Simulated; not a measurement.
# CsScCl3: one candidate structure, part 4 of 4

Where does CsScCl3 go from the start given, CeGa3Cu type (I4mm, No. 107)?

DFT PBE, scalar-relativistic, plane waves, PAW.

### Step 5. Relaxation repeated from the new cell

input.yaml

```yaml
crystal:
  lattice:
    - [-2.5271816031, 2.5271816031, 7.7749192329]
    - [2.5271816031, -2.5271816031, 7.7749192329]
    - [2.5271816031, 2.5271816031, -7.7749192329]
  atoms:
    - { symbol: Cs, position: [0.131419181, 0.131419181, 0.0] }
    - { symbol: Sc, position: [0.4803020136, 0.4803020136, 0.0] }
    - { symbol: Cl, position: [0.9632709679, 0.4632709679, 0.5] }
    - { symbol: Cl, position: [0.4632709679, 0.9632709679, 0.5] }
    - { symbol: Cl, position: [0.6423368694, 0.6423368694, 0.0] }
basis:
  ecutwfc: 420
kpoints:
  mp_grid: { grid: [10, 10, 10] }
hamiltonian:
  xc: pbe
scf:
  occupations: { method: gaussian, width: 0.1 }
output:
  forces: true
  stress: true
  eigenvalues: true
relax:
  adjacent_minimum: "off"
  f_tol: 0.01
  max_steps: 80
  cell: { stress_tol: 0.05 }
```

Command:

```
> dft run input.yaml --threads 1 --pin off --max-ram 2560MiB --backend cpu --events-out ev --progress --plain --runs-dir out
```

Output:

```text
Warning: RAYON_NUM_THREADS=1 ignored (pool sized by the plan → 1); use --threads N
basis.fft_grid_basis auto: the FFT boxes are laid along the combinations [[1, 0, 1], [0, 1, 1], [0, 0, 1]] of the cell's own vectors, 5.054, 5.054 and 8.557 Å long. The dense box has 36×36×60 points. Along the cell's own vectors, as sized, it would have 60×60×60, 2.78 times as many. Of the 8 symmetry operations that the crystal satisfies within crystal.symmetry.tolerance (time reversal apart; of a slab, those that keep its plane) the dense box along the cell's own vectors carries 8, and the one as laid loses 6 of those. basis.fft_grid_basis: typed keeps the cell's own vectors: state it where this run's energies or levels are differenced outside the engine with another run's, or held beside a run that keeps those vectors.
Engine: dft, aarch64-unknown-linux-gnu
Pseudopotentials: kind: paw
Pseudopotential: Cs, paw, valence charge 9, recommended cutoff 420 eV (normal), Cs.paw
Pseudopotential: Sc, paw, valence charge 11, recommended cutoff 420 eV (normal), Sc.paw
Pseudopotential: Cl, paw, valence charge 7, recommended cutoff 420 eV (normal), Cl.paw
Functional definition: PBE
  parameter kappa = 0.804
  parameter beta = 0.06672455060314922
  exchange = pbe_x(kappa = kappa, mu = beta*pi^2/3)
  correlation = pbe_c(beta = beta)
Crystal: 5 atoms, lattice volume = 198.623 Å³
Basis set: ecut = 420 eV, 3901 PW (Γ), FFT grids on a1+a3, a2+a3, a3, exchange–correlation on 72×72×120 points (8 copies of the dense FFT grid, shifted against one another)
Bands: 26, of which v1, the nominal top of the filled ones, is band 21 counted from 1 (20 counted from 0)
Symmetry: 8 space group operations
Space group: I4mm (ITA 107), of the structure as read, at distance tolerance 5.8e-5 Å
k-points: 102 of 1000 (time reversal used)
Non-local potential: Cs, projectors of the file, l = 0: 3, l = 1: 2, l = 2: 2, l = 3: 2
Non-local potential: Sc, projectors of the file, l = 0: 3, l = 1: 2, l = 2: 3, l = 3: 1
Non-local potential: Cl, projectors of the file, l = 0: 2, l = 1: 2, l = 2: 2
PAW form: soft (Blöchl's): semilocal exchange-correlation on the pseudo side does not see the compensation charge
PAW one-centre angular grid: Cs, 194 points (default); XC on 64 Gauss nodes
PAW one-centre angular grid: Sc, 590 points (default); XC on 64 Gauss nodes
PAW one-centre angular grid: Cl, 110 points (default); XC on 64 Gauss nodes
Initial density: superposition of atomic densities (neutral atoms: chi_scale 0, normalization atom), corrected by the library's trained network
Initial wavefunctions: pseudopotential atomic-orbital guess
Functional: x = pbe(κ = 0.804, μ = 0.2195149727645171), c = pbe(β = 0.06672455060314922)
SCF iter   1: F=—  HF=-11053.982388 eV  |F-HF|=—  |Δ(HF+E_count)|=         —  Δρ=5.29e-3  dr2=1.20e-1  ethr=1.77e-3  ⟨swp⟩=6.7  Hψ=13519  notcnv=0
preconditioner: auto → LDOS  [metal: Δε(μ)=0.002 eV  Ē_g=7.613 eV  σ=0.100 eV  W_gap=0.01  n_scr=32 (ndim 8)  ℏωp=13.2 eV  f_vac=0.257  D(μ)=9.83/eV (n_scr^D=86)  β→1.0]
SCF iter   2: F=—  HF=-11053.968213 eV  |F-HF|=—  |Δ(HF+E_count)|=   1.42e-2  Δρ=3.08e-3  dr2=2.69e-2  ethr=2.93e-4  ⟨swp⟩=3.0  Hψ=5963  notcnv=0  defer=29
SCF iter   3: F=—  HF=-11053.969988 eV  |F-HF|=—  |Δ(HF+E_count)|=   1.78e-3  Δρ=2.55e-3  dr2=2.74e-2  ethr=6.56e-5  ⟨swp⟩=2.0  Hψ=4192  notcnv=0  defer=29
SCF iter   4: F=—  HF=-11053.965794 eV  |F-HF|=—  |Δ(HF+E_count)|=   4.19e-3  Δρ=1.37e-3  dr2=7.53e-3  ethr=6.56e-5  ⟨swp⟩=2.4  Hψ=4119  notcnv=0  defer=29
SCF iter   5: F=—  HF=-11053.965201 eV  |F-HF|=—  |Δ(HF+E_count)|=   5.93e-4  Δρ=8.01e-4  dr2=2.43e-3  ethr=1.84e-5  ⟨swp⟩=2.7  Hψ=4400  notcnv=0  defer=29
SCF iter   6: F=—  HF=-11053.965015 eV  |F-HF|=—  |Δ(HF+E_count)|=   1.85e-4  Δρ=3.80e-4  dr2=4.83e-4  ethr=5.93e-6  ⟨swp⟩=2.0  Hψ=3675  notcnv=0  defer=29
SCF iter   7: F=—  HF=-11053.965034 eV  |F-HF|=—  |Δ(HF+E_count)|=   1.91e-5  Δρ=9.60e-5  dr2=3.23e-5  ethr=1.18e-6  ⟨swp⟩=2.0  Hψ=3730  notcnv=0  defer=29
SCF iter   8: F=—  HF=-11053.965096 eV  |F-HF|=—  |Δ(HF+E_count)|=   6.20e-5  Δρ=4.83e-5  dr2=1.12e-5  ethr=7.88e-8  ⟨swp⟩=2.0  Hψ=4788  notcnv=0  defer=29
SCF iter   9: F=—  HF=-11053.965095 eV  |F-HF|=—  |Δ(HF+E_count)|=   1.25e-6  Δρ=2.49e-5  dr2=2.73e-6  ethr=2.72e-8  ⟨swp⟩=2.2  Hψ=4694  notcnv=0  defer=29
SCF iter  10: F=—  HF=-11053.965095 eV  |F-HF|=—  |Δ(HF+E_count)|=   8.73e-8  Δρ=1.16e-5  dr2=4.13e-7  ethr=6.66e-9  ⟨swp⟩=2.2  Hψ=3988  notcnv=0  defer=29
SCF iter  11: F=-11053.965095 eV  HF=-11053.965095 eV  |F-HF|=2.43e-8  |Δ(HF+E_count)|=   3.39e-8  Δρ=3.55e-6  dr2=3.77e-8  ethr=2.44e-10  ⟨swp⟩=5.0  Hψ=12417  notcnv=0
SCF 1 converged in 11 iterations: F = -11053.965095 eV  dr2 = 3.77e-8
relax step   1: F+E_penalty+E_count = -11053.96509490 eV  Δ(F+E_penalty+E_count) = +0.000e0 eV  max|allowed force component| = 2.182e-3 eV/Å  Δτ_max = 0.0000 Å  P = +0.005 GPa  Ω = 198.623 Å³  (11 SCF iters, dr2 threshold 1.00e-7 eV, accepted)
Initial density: handed on by an earlier stage of this run
Initial wavefunctions: pseudopotential atomic-orbital guess (no wavefunctions were taken with the density)
iter 1 solved again at ethr=3.47e-8 eV; its pass at ethr=3.10e-3 eV (dr2=1.42e-5 eV) is discarded
SCF iter   1: F=—  HF=-11053.965051 eV  |F-HF|=—  |Δ(HF+E_count)|=         —  Δρ=3.73e-6  dr2=3.97e-8  ethr=3.47e-8  ⟨swp⟩=4.4  Hψ=21770  notcnv=0
preconditioner: auto → LDOS  [metal: Δε(μ)=0.002 eV  Ē_g=7.761 eV  σ=0.100 eV  W_gap=0.01  n_scr=32 (ndim 8)  ℏωp=13.2 eV  f_vac=0.266  D(μ)=10.31/eV (n_scr^D=110)  β→1.0]
SCF iter   2: F=—  HF=-11053.965095 eV  |F-HF|=—  |Δ(HF+E_count)|=   4.39e-5  Δρ=2.22e-6  dr2=1.22e-8  ethr=9.69e-11  ⟨swp⟩=2.2  Hψ=4956  notcnv=0
SCF iter   3: F=—  HF=-11053.965095 eV  |F-HF|=—  |Δ(HF+E_count)|=   6.18e-9  Δρ=1.16e-6  dr2=6.56e-9  ethr=2.99e-11  ⟨swp⟩=2.0  Hψ=4758  notcnv=0
SCF iter   4: F=—  HF=-11053.965095 eV  |F-HF|=—  |Δ(HF+E_count)|=  3.06e-10  Δρ=5.51e-7  dr2=1.33e-9  ethr=1.60e-11  ⟨swp⟩=2.0  Hψ=4131  notcnv=0
SCF iter   5: F=—  HF=-11053.965095 eV  |F-HF|=—  |Δ(HF+E_count)|=  7.09e-11  Δρ=3.72e-7  dr2=5.88e-10  ethr=3.24e-12  ⟨swp⟩=2.5  Hψ=4257  notcnv=0
SCF iter   6: F=—  HF=-11053.965095 eV  |F-HF|=—  |Δ(HF+E_count)|=  4.00e-11  Δρ=2.34e-7  dr2=1.68e-10  ethr=1.43e-12  ⟨swp⟩=2.2  Hψ=3783  notcnv=0
SCF iter   7: F=-11053.965095 eV  HF=-11053.965095 eV  |F-HF|=2.55e-11  |Δ(HF+E_count)|=  2.73e-11  Δρ=1.24e-7  dr2=4.64e-11  ethr=1.00e-12  ⟨swp⟩=3.4  Hψ=10997  notcnv=0
SCF 2 converged in 7 iterations: F = -11053.965095 eV  dr2 = 4.64e-11
relax step   2: F+E_penalty+E_count = -11053.96509491 eV  Δ(F+E_penalty+E_count) = -1.568e-8 eV  max|allowed force component| = 2.168e-3 eV/Å  Δτ_max = 0.0000 Å  P = +0.005 GPa  Ω = 198.623 Å³  stress off target by 1.79e-2 GPa  SCF on the basis re-selected at this cell (its energy is not comparable with the rows above)  (7 SCF iters)
basis re-selected at this cell: Δ(F+E_penalty+E_count) = -1.568e-8 eV, ΔP = +0.000 GPa vs the last step (what re-selecting the basis moved, of the pressure what is left beyond the Pulay correction that the steps carried, after the strain that the cell walked since its last selection, with what the two solves' SCF thresholds leave and, on support functions, any second-order correction that the steps lacked; it is no measure of the basis error at this ecutwfc). This SCF's stress stands 1.79e-2 GPa from its target on what of the cell is left free (relax.cell.stress_tol is 5.00e-2 GPa) and its largest allowed force component is 2.17e-3 eV/Å (relax.f_tol is 1.00e-2 eV/Å): within both
SCF converged after 7 iterations
Free energy (F): -11053.965095 eV
Harris-Foulkes:  -11053.965095 eV  (|F-HF|=2.55e-11)
Internal energy: -11053.913545 eV  (E = F + TS)
E sigma→0 (E₀):  -11053.939320 eV
Entropy (-TS):   -0.051549 eV (-10.310 meV/atom)
Fermi energy:    5.057541 eV
--- Per-component energies (eV) ---
  E_band       = -396.653829
  E_kinetic    = 889.544586
  E_local      = -3233.613236  (includes V_loc(G=0)·N_el)
  E_nonlocal   = 200.141876
  E_hartree    = 1249.643882
  E_xc         = -601.276512
  E_vxc        = -623.272296  (∫ρ·V_xc dr)
  E_paw        = -8001.013526  (= ΣΔE_a)
  E_vpaw       = -128.742599  (= ΣTr[D̂ρ^β])
  E_aug_tail   = 0.000279  (compensation charges beyond the density's cutoff)
  E_ewald      = -1557.340895
  E_smearing   = -0.051549  (= −TS)
  E_closure    = -0.000000  (closes the sum)
  Σ components = -11053.965095   (vs F -11053.965095, Δ=0.00e0)
--- Forces (eV/Å), atoms counted from 1 ---
  atom   1  Cs     0.00000000     0.00000000     0.00068373
  atom   2  Sc     0.00000000    -0.00000000    -0.00036778
  atom   3  Cl    -0.00000000    -0.00000000     0.00092594
  atom   4  Cl    -0.00000000    -0.00000000     0.00092594
  atom   5  Cl    -0.00000000     0.00000000    -0.00216864
  max |Σ_I F_I| component: 8.14e-7 eV/Å
--- Stress (GPa, compression-positive) ---
       -0.002131      -0.000000      -0.000000
       -0.000000      -0.002131      -0.000000
       -0.000000      -0.000000       0.017926
  P = ⅓ Tr σ = 0.0046 GPa (0.046 kbar)
--- Band table (eV; the first three rows and the last of 102) ---
  k-point 0: bands = ["-46.1213", "-24.8623", "-24.7850", "-24.7850", "-18.7146", "-12.8439", "-12.4221", "-12.1307", "-5.5927", "-5.5431", "-5.5431", "-1.5955", "-1.5955", "-1.1942", "-0.5696", "-0.4170", "-0.2609", "-0.2609", "-0.0049", "-0.0049", "4.6180", "4.9357", "5.0668", "5.0668", "5.8500", "6.2325"]
  k-point 1: bands = ["-46.1213", "-24.8622", "-24.7864", "-24.7863", "-18.7127", "-12.8106", "-12.4256", "-12.1349", "-5.5926", "-5.5588", "-5.5204", "-1.7113", "-1.5668", "-1.1829", "-0.6180", "-0.5191", "-0.3151", "-0.2247", "-0.1940", "0.0003", "4.7960", "5.0130", "5.0950", "5.1375", "6.0683", "6.4038"]
  k-point 2: bands = ["-46.1212", "-24.8621", "-24.7899", "-24.7898", "-18.7079", "-12.7205", "-12.4345", "-12.1426", "-5.6005", "-5.5941", "-5.4996", "-1.9941", "-1.5204", "-1.1706", "-0.7845", "-0.6853", "-0.6654", "-0.3062", "-0.1066", "0.0332", "5.0669", "5.1905", "5.2397", "5.4493", "6.5870", "6.7596"]
  k-point 101: bands = ["-46.1213", "-24.8623", "-24.7850", "-24.7850", "-18.7146", "-12.8438", "-12.4221", "-12.1314", "-5.5857", "-5.5434", "-5.5434", "-1.5942", "-1.5942", "-1.1464", "-0.6779", "-0.4137", "-0.2554", "-0.2554", "-0.0076", "-0.0076", "4.6193", "5.0246", "5.0246", "5.8000", "5.8501", "6.1737"]
--- Relaxed structure (1 steps of the walk, 1 accepted, 1 SCFs on fresh bases) ---
  F+E_penalty+E_count = -11053.96509491 eV   max|allowed force component| = 2.168e-3 eV/Å   (the final SCF, on the basis selected at the relaxed cell)
  cell:  # Å, volume = 198.6227 Å³
    - [-2.5271816031, 2.5271816031, 7.7749192329]
    - [2.5271816031, -2.5271816031, 7.7749192329]
    - [2.5271816031, 2.5271816031, -7.7749192329]
  atoms:
    - { symbol: Cs, position: [0.131419181, 0.131419181, 0.0] }
    - { symbol: Sc, position: [0.4803020136, 0.4803020136, 0.0] }
    - { symbol: Cl, position: [0.9632709679, 0.4632709679, 0.5] }
    - { symbol: Cl, position: [0.4632709679, 0.9632709679, 0.5] }
    - { symbol: Cl, position: [0.6423368694, 0.6423368694, 0.0] }
```

Wall time 1.8 min (1 thread of Arm Neoverse V2, shared host); peak memory 0.71 GiB.

Step by step:

| step | energy from step 1 (eV/cell) | largest force component (eV/Å) | pressure (GPa) | volume (Å³) |
| --- | --- | --- | --- | --- |
| 1 | 0.0000 | 0.0022 | 0.00 | 198.62 |
| 2 | 0.0000 | 0.0022 | 0.00 | 198.62 |

Step 1 is the start. Step 2 repeats the geometry before it on a plane-wave basis chosen anew for that cell, so its energy need not be comparable with the rows above.

Lengths and angles in the start's conventional setting:

|  | before | after | change |
| --- | --- | --- | --- |
| a (Å) | 5.054 | 5.054 | 0.0 % |
| b (Å) | 5.054 | 5.054 | 0.0 % |
| c (Å) | 15.550 | 15.550 | 0.0 % |
| volume (Å³/atom) | 39.72 | 39.72 | 0.0 % |
| shortest distance (Å) | 2.520 | 2.520 | 0.0 % |
| space group (0.01 Å) | I4mm | I4mm | same |

The run keeps the 8 symmetry operations of the start, so it could not have lowered the symmetry.

### Step 6. Changed: symmetry.detect false

Edit input.yaml of step 5 so:

```diff
@@ -11,2 +11,3 @@
     - { symbol: Cl, position: [0.6423368694, 0.6423368694, 0.0] }
+  symmetry: { detect: false }
 basis:
@@ -21,8 +22,3 @@
   forces: true
+  eigenvalues: true
   stress: true
-  eigenvalues: true
-relax:
-  adjacent_minimum: "off"
-  f_tol: 0.01
-  max_steps: 80
-  cell: { stress_tol: 0.05 }
```

Command:

```
> dft run input.yaml --threads 1 --pin off --max-ram 2560MiB --backend cpu --events-out ev --progress --plain --runs-dir out
```

Output, cut to the lines that bear on the results:

```text
Warning: RAYON_NUM_THREADS=1 ignored (pool sized by the plan → 1); use --threads N
[...]
Pseudopotentials: kind: paw
Pseudopotential: Cs, paw, valence charge 9, recommended cutoff 420 eV (normal), Cs.paw
Pseudopotential: Sc, paw, valence charge 11, recommended cutoff 420 eV (normal), Sc.paw
Pseudopotential: Cl, paw, valence charge 7, recommended cutoff 420 eV (normal), Cl.paw
Functional definition: PBE
[...]
Crystal: 5 atoms, lattice volume = 198.623 Å³
[...]
  atom   2  Sc     0.00000304     0.00000218    -0.00041171
  atom   3  Cl    -0.00000043     0.00000026     0.00091614
  atom   4  Cl     0.00000023    -0.00000033     0.00090795
  atom   5  Cl    -0.00000017    -0.00000003    -0.00223044
[...]
--- Stress (GPa, compression-positive) ---
       -0.002107      -0.000039       0.000002
       -0.000039      -0.002143       0.000002
        0.000002       0.000002       0.017792
  P = ⅓ Tr σ = 0.0045 GPa (0.045 kbar)
--- Band table (eV; the first three rows and the last of 504) ---
[... band rows left out ...]
[...]
```

It took 4 min on 1 thread of Arm Neoverse V2, shared host; peak memory 1.9 GiB.

| run | ending | energy change | pressure (GPa) | gap (eV) | force (eV/Å) | cycles | time |
| --- | --- | --- | --- | --- | --- | --- | --- |
| step 5 | converged | 0 | 0.0 | 0.00 | 0.00 | - | 1.8 min |
| variant | converged | 0.0 meV/atom | 0.0 | 0.00 | 0.00 | 11 | 4 min |

Same state: the changed use of symmetry leaves the energy within 0.5 meV/atom.

### Step 7. Results

What follows sums up all 4 parts. Changes of volume or cell count from the first structure of part 1.

Formation energies count from the elements, computed with the same settings in runs not shown here.

```
                          quantity                                                                       value
               cell (conventional)  a = 5.054 Å, b = 5.054 Å, c = 15.550 Å, α = 90.00°, β = 90.00°, γ = 90.00°
                       space group                                                              I4mm (No. 107)
                            volume                                                               39.72 Å³/atom
                   gap on the mesh                                                                none (metal)
formation energy from the elements                                                              -1.806 eV/atom
```

In words: The space group stayed I4mm, and from the first guess the volume went from 27.94 to 39.72 Å³/atom. With -1.81 eV/atom it lies under the elements, which doesn't yet make it stable against other compounds of them. Spin polarisation is off in the runs that give these values; a magnetic solution could lie lower.
